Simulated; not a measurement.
# Sc3TiSe: what a guessed cell relaxes into

Where does this trial cell of Sc3TiSe go when cell and atoms are let free?

Method: DFT PBE, scalar-relativistic, plane waves, PAW.

### Step 1. The structure to begin with

The structure is cubic, space group Pm-3m (No. 221). The conventional cell has a = 4.694 Å, b = 4.694 Å, c = 4.694 Å, α = 90.00°, β = 90.00°, γ = 90.00°. Sc (site symmetry 4/mmm) has 2 Ti at 2.35 Å and 8 Sc at 3.32 Å and 4 Se at 3.32 Å as nearest neighbours. Ti (site symmetry m-3m) has 6 Sc at 2.35 Å as nearest neighbours. Around Se (site symmetry m-3m) lie 12 Sc at 3.32 Å.

As a file:

```xyz
5
Lattice="4.6944 0.0000 0.0000 0.0000 4.6944 0.0000 0.0000 0.0000 4.6944" Properties=species:S:1:pos:R:3 pbc="T T T"
Sc    2.3472    2.3472    0.0000
Sc    0.0000    2.3472    2.3472
Sc    2.3472    0.0000    2.3472
Ti    2.3472    2.3472    2.3472
Se    0.0000    0.0000    0.0000
```

Recipe of the guess: species swapped into a database cell of Rb3AuO (Pm-3m, No. 221), with Sc on the Rb sites, Se on the Au sites and Ti on the O sites. Its size is a rough estimate.

### Step 2. A first look at the guess

Input file input.yaml:

```yaml
crystal:
  lattice:
    - [4.69443089, 0.0, 0.0]
    - [0.0, 4.69443089, 0.0]
    - [0.0, 0.0, 4.69443089]
  atoms:
    - { symbol: Sc, position: [0.5, 0.5, 0.0] }
    - { symbol: Sc, position: [0.0, 0.5, 0.5] }
    - { symbol: Sc, position: [0.5, 0.0, 0.5] }
    - { symbol: Ti, position: [0.5, 0.5, 0.5], spin: 1.0 }
    - { symbol: Se, position: [0.0, 0.0, 0.0] }
basis:
  ecutwfc: 420
kpoints:
  mp_grid: { grid: [4, 4, 4] }
hamiltonian:
  xc: pbe
scf:
  occupations: { method: gaussian, width: 0.1 }
  lower_state_search: "off"
output:
  forces: true
  stress: true
  eigenvalues: true
  populations: true
magnetization:
  spin_polarized: true
```

Command:

```sh
> dft run input.yaml --threads 1 --pin off --max-ram 2560MiB --backend cpu --events-out ev --progress --plain --runs-dir out
```

Output, cut to the lines that bear on the results:

```text
Warning: RAYON_NUM_THREADS=1 ignored (pool sized by the plan → 1); use --threads N
[...]
Pseudopotentials: kind: paw
Pseudopotential: Sc, paw, valence charge 11, recommended cutoff 420 eV (normal), Sc.paw
Pseudopotential: Ti, paw, valence charge 12, recommended cutoff 420 eV (normal), Ti.paw
Pseudopotential: Se, paw, valence charge 16, recommended cutoff 420 eV (normal), Se.paw
Functional definition: PBE
[...]
Crystal: 5 atoms, lattice volume = 103.454 Å³
Basis set: ecut = 420 eV, 2007 PW (Γ), exchange–correlation on 64×64×64 points (8 copies of the dense FFT grid, shifted against one another)
Bands: 38, of which v1, the nominal top of the filled ones, is band 31 counted from 1 (30 counted from 0)
Symmetry: 48 space group operations
Space group: Pm-3m (ITA 221), of the structure as read, at distance tolerance 4.7e-5 Å
Magnetic group: BNS 221.92 (UNI 1594), of the structure as read, at distance tolerance 4.7e-5 Å
k-points: 10 of 64
[...]
Starting moments: Σ|m| = 1 μB on 1 of 5 sites
[...]
SCF iter   1: F=—  HF=-14399.594059 eV  |F-HF|=—  |Δ(HF+E_count)|=         —  Δρ=1.64e-1 (↑1.30e-1 ↓1.64e-1)  dr2=2.38e2  dr2_m=3.59e-1  M=0.109 μB ∫|m|=0.356 μB  β_m=0.30  ethr=3.10e-3  ⟨swp⟩=5.2  Hψ=2943  notcnv=0
[...]
spin=Collinear: Kerker preconditioning applied to the charge; magnetization (m = ρ↑ − ρ↓) channel mixes plain (no charge-response kernel on spin).
[...]
spin-set hold released at iteration 8 (site moments contracting): the magnetisation degrees of freedom join the quasi-Newton model from the next iteration; the mixer history was flushed
[...]
WARN: the starting moments were not kept: the SCF closed with an absolute magnetisation of 2.3e-5 μB, where they sum to 1 μB in size (1 site). That is at most 0.1 of that sum. Measured as dr2_m measures the in/out step, that magnetisation stands 2.4e-11 eV from none, at or under the [...]
SCF converged after 19 iterations
Magnetization: -0.0000 μB (30.5000 up, 30.5000 down)
Absolute magnetization: 0.0000 μB (∫|ρ↑−ρ↓|, with the PAW one-centre terms)
Spin contamination: 0.0000 ħ² per cell (⟨S²⟩ above its minimum at these occupations)
Per-site moments (μB) at R_I (Å): [(-1.3434245812337187e-6, 0.9682263710625), (-1.3434245813277366e-6, 0.9682263710625), (-1.3434245812523445e-6, 0.9682263710625), (3.721635007331472e-6, 0.9682263710625), (-4.6498674154790953e-7, 1.3692788654038721)]
Free energy (F): -14373.285410 eV
[...]
E sigma→0 (E₀):  -14373.273581 eV
Entropy (-TS):   -0.023659 eV (-4.732 meV/atom)
Fermi energy:    11.565334 eV
[...]
--- Forces (eV/Å), atoms counted from 1 ---
  atom   1  Sc     0.00000000    -0.00000000    -0.00000000
  atom   2  Sc     0.00000000    -0.00000000     0.00000000
  atom   3  Sc     0.00000000    -0.00000000     0.00000000
  atom   4  Ti     0.00000000     0.00000000     0.00000000
  atom   5  Se    -0.00000000     0.00000000     0.00000000
[...]
--- Stress (GPa, compression-positive) ---
        9.947781       0.000000       0.000000
        0.000000       9.947781       0.000000
        0.000000       0.000000       9.947781
  P = ⅓ Tr σ = 9.9478 GPa (99.478 kbar)
--- Band table (eV; the first three rows and the last of 20) ---
[...]
--- Löwdin populations: 5 sites ---
  site symbol       q [e]    m [muB]
     0     Sc     10.6855    -0.0000
     1     Sc     10.6855    -0.0000
     2     Sc     10.6855    -0.0000
     3     Ti     12.1759     0.0000
     4     Se     16.4835    -0.0000
  spilling = 0.004660 (of n_electrons = 61.000000)
```

Run time: 6 s. Hardware: 1 thread of Intel Xeon Platinum 8488C (Sapphire Rapids), shared host; peak memory 0.48 GiB.

Site by site:

```tsv
atom	Löwdin electrons
Sc1	10.69
Sc2	10.69
Sc3	10.69
Ti4	12.18
Se5	16.48
```

The Löwdin counts miss 0.28 of the 61 electrons, which the atomic orbitals do not span, so they are no charges.

Read-out: pressure 9.9 GPa, largest force 0.00 eV/Å, gap on this mesh none (metal). A guess like this is first relaxed loosely on the coarse mesh.

### Step 3. Rough relaxation on the coarse mesh

input.yaml: that of step 2 with these lines changed.

```diff
@@ -27 +27,6 @@
   spin_polarized: true
+relax:
+  adjacent_minimum: "off"
+  f_tol: 0.04
+  max_steps: 70
+  cell: { stress_tol: 0.4 }
```

Command:

```sh
> dft run input.yaml --threads 1 --pin off --max-ram 2560MiB --backend cpu --events-out ev --progress --plain --runs-dir out
```

Output:

```text
Warning: RAYON_NUM_THREADS=1 ignored (pool sized by the plan → 1); use --threads N
Engine: dft, x86_64-unknown-linux-gnu
[... 5 set-up lines as earlier in the session ...]
  parameter kappa = 0.804
  parameter beta = 0.06672455060314922
  exchange = pbe_x(kappa = kappa, mu = beta*pi^2/3)
  correlation = pbe_c(beta = beta)
Crystal: 5 atoms, lattice volume = 103.454 Å³
Basis set: ecut = 420 eV, 2007 PW (Γ), exchange–correlation on 64×64×64 points (8 copies of the dense FFT grid, shifted against one another)
Bands: 38, of which v1, the nominal top of the filled ones, is band 31 counted from 1 (30 counted from 0)
[... 2 set-up lines as earlier in the session ...]
Magnetic group: BNS 221.92 (UNI 1594), of the structure as read, at distance tolerance 4.7e-5 Å
k-points: 10 of 64
Non-local potential: Sc, projectors of the file, l = 0: 3, l = 1: 2, l = 2: 3, l = 3: 1
Non-local potential: Ti, projectors of the file, l = 0: 3, l = 1: 2, l = 2: 3, l = 3: 1
Non-local potential: Se, projectors of the file, l = 0: 2, l = 1: 2, l = 2: 3, l = 3: 1
PAW form: soft (Blöchl's): semilocal exchange-correlation on the pseudo side does not see the compensation charge
PAW one-centre angular grid: Sc, 590 points (default); XC on 64 Gauss nodes
PAW one-centre angular grid: Ti, 590 points (default); XC on 64 Gauss nodes
PAW one-centre angular grid: Se, 590 points (default); XC on 64 Gauss nodes
Initial density: superposition of atomic densities (chi_scale 0.1, normalization cell, long waves kept (reshape's long-wave potential 0.01 eV rms))
Starting moments: Σ|m| = 1 μB on 1 of 5 sites
Initial wavefunctions: pseudopotential atomic-orbital guess
Functional: x = pbe(κ = 0.804, μ = 0.2195149727645171), c = pbe(β = 0.06672455060314922)
SCF iter   1: F=—  HF=-14399.594059 eV  |F-HF|=—  |Δ(HF+E_count)|=         —  Δρ=1.64e-1 (↑1.30e-1 ↓1.64e-1)  dr2=2.38e2  dr2_m=3.59e-1  M=0.109 μB ∫|m|=0.356 μB  β_m=0.30  ethr=3.10e-3  ⟨swp⟩=5.2  Hψ=2943  notcnv=0
preconditioner: auto → Kerker (q_TF=auto, 2.498 Å⁻¹)  [metal: Δε(μ)=0.039 eV  Ē_g=4.686 eV  σ=0.100 eV  W_gap=0.22  n_scr=26 (ndim 8)  ℏωp=15.9 eV  f_vac=0.000  D(μ)=2.59/eV (n_scr^D=18)]
spin=Collinear: Kerker preconditioning applied to the charge; magnetization (m = ρ↑ − ρ↓) channel mixes plain (no charge-response kernel on spin).
SCF iter   2: F=—  HF=-14379.719727 eV  |F-HF|=—  |Δ(HF+E_count)|=    1.99e1  Δρ=6.55e-2 (↑6.55e-2 ↓4.94e-2)  dr2=2.64e1  dr2_m=2.42e-1  M=0.269 μB ∫|m|=0.276 μB  β_m=0.30  ethr=3.10e-3  ⟨swp⟩=3.9  Hψ=2023  notcnv=0  defer=25
SCF iter   3: F=—  HF=-14376.212804 eV  |F-HF|=—  |Δ(HF+E_count)|=    3.51e0  Δρ=3.05e-2 (↑3.05e-2 ↓2.88e-2)  dr2=1.14e1  dr2_m=1.20e-1  M=0.142 μB ∫|m|=0.212 μB  β_m=0.30  ethr=3.10e-3  ⟨swp⟩=3.8  Hψ=1761  notcnv=0  defer=30
SCF iter   4: F=—  HF=-14373.795221 eV  |F-HF|=—  |Δ(HF+E_count)|=    2.42e0  Δρ=1.81e-2 (↑1.44e-2 ↓1.81e-2)  dr2=2.54e0  dr2_m=5.83e-2  M=0.191 μB ∫|m|=0.213 μB  β_m=0.30  ethr=3.10e-3  ⟨swp⟩=3.7  Hψ=1852  notcnv=0  defer=30
SCF iter   5: F=—  HF=-14373.469770 eV  |F-HF|=—  |Δ(HF+E_count)|=   3.25e-1  Δρ=1.97e-2 (↑1.97e-2 ↓1.40e-2)  dr2=1.74e0  dr2_m=2.94e-2  M=0.268 μB ∫|m|=0.278 μB  β_m=0.30  ethr=3.10e-3  ⟨swp⟩=4.3  Hψ=1419  notcnv=0  defer=24
SCF iter   6: F=—  HF=-14373.303684 eV  |F-HF|=—  |Δ(HF+E_count)|=   1.66e-1  Δρ=8.05e-3 (↑4.82e-3 ↓8.05e-3)  dr2=1.88e-1  dr2_m=2.76e-2  M=0.109 μB ∫|m|=0.142 μB  β_m=0.30  ethr=2.85e-3  ⟨swp⟩=2.5  Hψ=1195  notcnv=0  defer=24
SCF iter   7: F=—  HF=-14373.286012 eV  |F-HF|=—  |Δ(HF+E_count)|=   1.77e-2  Δρ=7.10e-3 (↑3.12e-3 ↓7.10e-3)  dr2=6.82e-2  dr2_m=1.76e-2  M=0.078 μB ∫|m|=0.119 μB  β_m=0.30  ethr=3.09e-4  ⟨swp⟩=2.0  Hψ=854  notcnv=0  defer=24
SCF iter   8: F=—  HF=-14373.284060 eV  |F-HF|=—  |Δ(HF+E_count)|=   1.95e-3  Δρ=4.71e-3 (↑2.63e-3 ↓4.71e-3)  dr2=2.20e-2  dr2_m=1.11e-2  M=0.056 μB ∫|m|=0.101 μB  β_m=0.30  ethr=1.12e-4  ⟨swp⟩=2.5  Hψ=1451  notcnv=0  defer=25
Mixer restart at iter 8: flushing history
spin-set hold released at iteration 8 (site moments contracting): the magnetisation degrees of freedom join the quasi-Newton model from the next iteration; the mixer history was flushed
SCF iter   9: F=—  HF=-14373.283322 eV  |F-HF|=—  |Δ(HF+E_count)|=   7.38e-4  Δρ=2.94e-3 (↑2.74e-3 ↓2.94e-3)  dr2=4.75e-3  dr2_m=6.91e-3  M=0.041 μB ∫|m|=0.088 μB  β_m=0.56  ethr=3.61e-5  ⟨swp⟩=1.6  Hψ=792  notcnv=0  defer=24
SCF iter  10: F=—  HF=-14373.285860 eV  |F-HF|=—  |Δ(HF+E_count)|=   2.54e-3  Δρ=2.37e-3 (↑4.31e-4 ↓2.37e-3)  dr2=1.19e-2  dr2_m=1.27e-3  M=0.010 μB ∫|m|=0.054 μB  β_m=0.52  ethr=7.79e-6  ⟨swp⟩=2.0  Hψ=1405  notcnv=0  defer=24
SCF iter  11: F=—  HF=-14373.285272 eV  |F-HF|=—  |Δ(HF+E_count)|=   5.88e-4  Δρ=4.87e-4 (↑4.87e-4 ↓2.72e-4)  dr2=2.02e-4  dr2_m=1.04e-4  M=-0.005 μB ∫|m|=0.033 μB  β_m=0.62  ethr=7.79e-6  ⟨swp⟩=2.0  Hψ=931  notcnv=0  defer=24
SCF iter  12: F=—  HF=-14373.285369 eV  |F-HF|=—  |Δ(HF+E_count)|=   9.69e-5  Δρ=1.88e-4 (↑1.88e-4 ↓8.42e-5)  dr2=5.07e-5  dr2_m=1.05e-5  M=-0.008 μB ∫|m|=0.021 μB  β_m=0.71  ethr=3.31e-7  ⟨swp⟩=2.1  Hψ=890  notcnv=0  defer=24
SCF iter  13: F=—  HF=-14373.285401 eV  |F-HF|=—  |Δ(HF+E_count)|=   3.21e-5  Δρ=4.46e-5 (↑3.98e-5 ↓4.46e-5)  dr2=4.10e-6  dr2_m=1.18e-6  M=-0.008 μB ∫|m|=0.013 μB  β_m=0.86  ethr=8.30e-8  ⟨swp⟩=2.0  Hψ=1312  notcnv=0  defer=24
SCF iter  14: F=—  HF=-14373.285408 eV  |F-HF|=—  |Δ(HF+E_count)|=   6.62e-6  Δρ=2.35e-5 (↑1.77e-5 ↓2.35e-5)  dr2=1.16e-6  dr2_m=2.65e-7  M=-0.005 μB ∫|m|=0.007 μB  β_m=0.93  ethr=6.72e-9  ⟨swp⟩=2.4  Hψ=1132  notcnv=0  defer=24
SCF iter  15: F=—  HF=-14373.285409 eV  |F-HF|=—  |Δ(HF+E_count)|=   1.74e-6  Δρ=1.14e-5 (↑1.14e-5 ↓9.62e-6)  dr2=1.32e-7  dr2_m=8.99e-8  M=-0.003 μB ∫|m|=0.004 μB  β_m=0.96  ethr=1.91e-9  ⟨swp⟩=2.8  Hψ=1323  notcnv=0  defer=24
iter 16 did not close the SCF: its close was put off for a magnetic moment that had not settled (scf_convergence_deferred on its scf_iter line)
SCF iter  16: F=-14373.285410 eV  HF=-14373.285410 eV  |F-HF|=5.47e-8  |Δ(HF+E_count)|=   6.51e-7  Δρ=5.38e-6 (↑5.38e-6 ↓4.52e-6)  dr2=9.41e-9  dr2_m=2.17e-8  M=-0.001 μB ∫|m|=0.002 μB  β_m=0.98  ethr=1.64e-10  ⟨swp⟩=11.2  Hψ=3437  notcnv=0
iter 17 did not close the SCF: its close was put off for a magnetic moment that had not settled (scf_convergence_deferred on its scf_iter line)
SCF iter  17: F=-14373.285410 eV  HF=-14373.285410 eV  |F-HF|=8.73e-11  |Δ(HF+E_count)|=   1.91e-7  Δρ=1.55e-6 (↑8.70e-7 ↓1.55e-6)  dr2=2.76e-9  dr2_m=1.07e-9  M=-0.000 μB ∫|m|=0.000 μB  β_m=0.99  ethr=1.54e-11  ⟨swp⟩=1.6  Hψ=2378  notcnv=0
iter 18 did not close the SCF: its close was put off for a magnetic moment that had not settled (scf_convergence_deferred on its scf_iter line)
SCF iter  18: F=-14373.285410 eV  HF=-14373.285410 eV  |F-HF|=2.96e-10  |Δ(HF+E_count)|=   3.82e-9  Δρ=5.39e-7 (↑5.39e-7 ↓1.93e-7)  dr2=5.51e-10  dr2_m=8.53e-11  M=-0.000 μB ∫|m|=0.000 μB  β_m=1.00  ethr=4.53e-12  ⟨swp⟩=1.4  Hψ=2086  notcnv=0
SCF iter  19: F=-14373.285410 eV  HF=-14373.285410 eV  |F-HF|=1.82e-12  |Δ(HF+E_count)|=  2.22e-10  Δρ=1.18e-7 (↑1.18e-7 ↓5.39e-8)  dr2=1.56e-11  dr2_m=5.77e-12  M=-0.000 μB ∫|m|=0.000 μB  ethr=1.00e-12  ⟨swp⟩=1.0  Hψ=1751  notcnv=0
WARN: the starting moments were not kept: the SCF closed with an absolute magnetisation of 2.3e-5 μB, where they sum to 1 μB in size (1 site). That is at most 0.1 of that sum. Measured as dr2_m measures the in/out step, that magnetisation stands 2.4e-11 eV from none, at or under the dr2_threshold of 1.0e-7 eV: it is no larger than a step whose dr2_m would equal this threshold. The system may hold no moment; this SCF shows only that its start led to no more than that. To try another start: raise the starting moments (crystal.atoms[].spin, magnetization.per_species, magnetization.initial_magnetization, or on a non-collinear deck that types none of these the spinor_matrix: blocks that start its atoms; where the total moment is fixed, keep their sum and leave initial_magnetization as it is; typed ones take the place of any that the run laid by itself, positive ones on a crystal's lanthanoids without a Hubbard term where scf.initial_density.shell_occupations: [] is typed) or, if the notice of its spin-set hold's release reads "site moments contracting" or "site moments show no strong build", lengthen the hold (scf.mixing.spin_hold: { on: { confirm: 4 } }). Each may lead to a state that holds a moment. A second SCF, from the converged charge density, with the starting moments and any scf.initial_density.shell_occupations laid on it anew, would have followed, and was not run: the deck does not ask for one (magnetization.retry_lost_moments is false, the default). To let it run, set magnetization.retry_lost_moments: true and run the deck again, where that key's refused combinations let it; where memory then withholds it, that run's warning says so.
SCF 1 converged in 19 iterations: F = -14373.285410 eV  dr2 = 1.56e-11
relax step   1: F+E_penalty+E_count = -14373.28541023 eV  Δ(F+E_penalty+E_count) = +0.000e0 eV  max|allowed force component| = 3.800e-29 eV/Å  Δτ_max = 0.0000 Å  P = +9.948 GPa  Ω = 103.454 Å³  (19 SCF iters, dr2 threshold 1.00e-7 eV, accepted)
[... 28 lines left out ...]
relax step   2: F+E_penalty+E_count = -14373.75864430 eV  Δ(F+E_penalty+E_count) = -4.732e-1 eV  max|allowed force component| = 8.677e-30 eV/Å  Δτ_max = 0.0000 Å  P = +3.661 GPa  Ω = 115.215 Å³  energy of the carried Pulay correction = -1.930e-3 eV  (15 SCF iters, dr2 threshold 5.00e-7 eV, accepted)
[... 22 lines left out ...]
relax step   3: F+E_penalty+E_count = -14373.87324182 eV  Δ(F+E_penalty+E_count) = -1.146e-1 eV  max|allowed force component| = 1.473e-29 eV/Å  Δτ_max = 0.0000 Å  P = +1.005 GPa  Ω = 123.369 Å³  energy of the carried Pulay correction = -3.152e-3 eV  (13 SCF iters, dr2 threshold 5.00e-7 eV, accepted)
[... 22 lines left out ...]
relax step   4: F+E_penalty+E_count = -14373.88176125 eV  Δ(F+E_penalty+E_count) = -8.519e-3 eV  max|allowed force component| = 9.109e-29 eV/Å  Δτ_max = 0.0000 Å  P = -0.383 GPa  Ω = 128.006 Å³  energy of the carried Pulay correction = -3.809e-3 eV  (11 SCF iters, dr2 threshold 5.00e-7 eV, accepted)
[... 14 lines left out ...]
relax step   5: F+E_penalty+E_count = -14373.88643523 eV  Δ(F+E_penalty+E_count) = -4.674e-3 eV  max|allowed force component| = 7.584e-29 eV/Å  Δτ_max = 0.0000 Å  P = -0.329 GPa  Ω = 128.006 Å³  stress off target by 3.29e-1 GPa  SCF on the basis re-selected at this cell (its energy is not comparable with the rows above)  (7 SCF iters)
basis re-selected at this cell: Δ(F+E_penalty+E_count) = -4.674e-3 eV, ΔP = +0.053 GPa vs the last step (what re-selecting the basis moved, of the pressure what is left beyond the Pulay correction that the steps carried, after the strain that the cell walked since its last selection, with what the two solves' SCF thresholds leave and, on support functions, any second-order correction that the steps lacked; it is no measure of the basis error at this ecutwfc). The dense FFT grid was sized anew with the basis: this SCF ran on 36×36×36 points, the steps before it on 32×32×32, so part of this shift can come from that change (see relax.cell in the input reference). This SCF's stress stands 3.29e-1 GPa from its target on what of the cell is left free (relax.cell.stress_tol is 4.00e-1 GPa) and its largest allowed force component is 7.58e-29 eV/Å (relax.f_tol is 4.00e-2 eV/Å): within both
SCF converged after 7 iterations
Magnetization: -0.0000 μB (30.5000 up, 30.5000 down)
Absolute magnetization: 0.0000 μB (∫|ρ↑−ρ↓|, with the PAW one-centre terms)
Spin contamination: 0.0000 ħ² per cell (⟨S²⟩ above its minimum at these occupations)
Per-site moments (μB) at R_I (Å): [(9.280822677694288e-8, 1.0394506082608708), (9.280822681123037e-8, 1.0394506082608708), (9.280822664307369e-8, 1.0394506082608708), (-1.1135886394296865e-6, 1.0394506082608708), (-1.4025826837325833e-7, 1.4700051476194866)]
Free energy (F): -14373.886435 eV
Harris-Foulkes:  -14373.886435 eV  (|F-HF|=1.82e-11)
Internal energy: -14373.857668 eV  (E = F + TS)
E sigma→0 (E₀):  -14373.872052 eV
Entropy (-TS):   -0.028767 eV (-5.753 meV/atom)
Fermi energy:    8.677123 eV
--- Per-component energies (eV) ---
  E_band       = -1116.498868
  E_kinetic    = 1178.809784
  E_local      = -6461.010534  (includes V_loc(G=0)·N_el)
  E_nonlocal   = -327.691795
  E_hartree    = 2704.685121
  E_xc         = -513.334586
  E_vxc        = -605.882831  (∫ρ·V_xc dr)
  E_paw        = -5831.150561  (= ΣΔE_a)
  E_vpaw       = -310.094377  (= ΣTr[D̂ρ^β])
  E_aug_tail   = -0.000427  (compensation charges beyond the density's cutoff)
  E_ewald      = -5124.164671
  E_smearing   = -0.028767  (= −TS)
  E_closure    = 0.000000  (closes the sum)
  Σ components = -14373.886435   (vs F -14373.886435, Δ=0.00e0)
--- Forces (eV/Å), atoms counted from 1 ---
  atom   1  Sc     0.00000000     0.00000000    -0.00000000
  atom   2  Sc     0.00000000    -0.00000000     0.00000000
  atom   3  Sc     0.00000000    -0.00000000     0.00000000
  atom   4  Ti     0.00000000    -0.00000000    -0.00000000
  atom   5  Se    -0.00000000    -0.00000000     0.00000000
  max |Σ_I F_I| component: 2.52e-28 eV/Å
--- Stress (GPa, compression-positive) ---
       -0.329208       0.000000       0.000000
        0.000000      -0.329208       0.000000
        0.000000       0.000000      -0.329208
  P = ⅓ Tr σ = -0.3292 GPa (-3.292 kbar)
--- Band table (eV; the first three rows and the last of 20) ---
  k-point 0 ↑: bands = ["-46.9263", "-40.9542", "-40.9445", "-40.9445", "-39.2989", "-39.2989", "-39.2985", "-39.2985", "-39.2985", "-23.4684", "-23.4684", "-23.4684", "-19.6695", "-19.6695", "-19.6695", "-19.6561", "-19.6561", "-19.6561", "-19.3524", "-19.3524", "-19.3524", "-4.0400", "5.0315", "6.0806", "6.0806", "6.0806", "7.0958", "7.0958", "7.0958", "7.6945", "7.6945", "8.6237", "8.6237", "8.8491", "10.4975", "10.4975", "10.4975", "11.6859"]
[... 3 lines left out ...]
--- Relaxed structure (4 steps of the walk, 4 accepted, 1 SCFs on fresh bases) ---
  F+E_penalty+E_count = -14373.88643523 eV   max|allowed force component| = 7.584e-29 eV/Å   (the final SCF, on the basis selected at the relaxed cell)
  cell:  # Å, volume = 128.0058 Å³
    - [5.039760524901192, -1.0592614694129797e-33, -7.703719777548943e-34]
    - [-1.0592614694129797e-33, 5.039760524901192, -1.2839532962581572e-34]
    - [-7.703719777548943e-34, -1.2839532962581572e-34, 5.039760524901192]
  atoms:
    - { symbol: Sc, position: [0.5000000000000001, 0.5000000000000001, 1.965821743496192e-36] }
    - { symbol: Sc, position: [-2.564115317547245e-36, 0.5000000000000001, 0.5000000000000001] }
    - { symbol: Sc, position: [0.5000000000000001, 1.7307778393740622e-36, 0.5000000000000001] }
    - { symbol: Ti, position: [0.5000000000000001, 0.5000000000000001, 0.5000000000000001] }
    - { symbol: Se, position: [-2.5641153174041965e-36, -1.2606900311422606e-36, -2.3077037858155154e-36] }
--- Löwdin populations: 5 sites ---
  site symbol       q [e]    m [muB]
     0     Sc     10.6430     0.0000
     1     Sc     10.6430     0.0000
     2     Sc     10.6430     0.0000
     3     Ti     12.1429    -0.0000
     4     Se     16.5984    -0.0000
  spilling = 0.005407 (of n_electrons = 61.000000)
```

Run time: 26 s. Hardware: 1 thread of Intel Xeon Platinum 8488C (Sapphire Rapids), shared host; peak memory 0.51 GiB.

Relaxation path:

| step | energy from step 1 (eV/cell) | largest force component (eV/Å) | pressure (GPa) | volume (Å³) |
| --- | --- | --- | --- | --- |
| 1 | 0.0000 | 0.0000 | 9.95 | 103.45 |
| 2 | -0.4732 | 0.0000 | 3.66 | 115.21 |
| 3 | -0.5878 | 0.0000 | 1.01 | 123.37 |
| 4 | -0.5964 | 0.0000 | -0.38 | 128.01 |
| 5 | -0.6010 | 0.0000 | -0.33 | 128.01 |

Step 1 is the start. Step 5 repeats the geometry before it on a plane-wave basis chosen anew for that cell, so its energy need not be comparable with the rows above.

|  | before | after | change |
| --- | --- | --- | --- |
| a (Å) | 4.694 | 5.040 | +7.4 % |
| b (Å) | 4.694 | 5.040 | +7.4 % |
| c (Å) | 4.694 | 5.040 | +7.4 % |
| volume (Å³/atom) | 20.69 | 25.60 | +23.7 % |
| shortest distance (Å) | 2.347 | 2.520 | +7.4 % |
| space group (0.01 Å) | Pm-3m | Pm-3m | same |

The run keeps the 48 symmetry operations of the start, so it could not have lowered the symmetry.

Per atom:

```tsv
atom	Löwdin electrons
Sc1	10.64
Sc2	10.64
Sc3	10.64
Ti4	12.14
Se5	16.60
```

The Löwdin counts miss 0.33 of the 61 electrons, which the atomic orbitals do not span, so they are no charges.

[end of part 1 of 2]
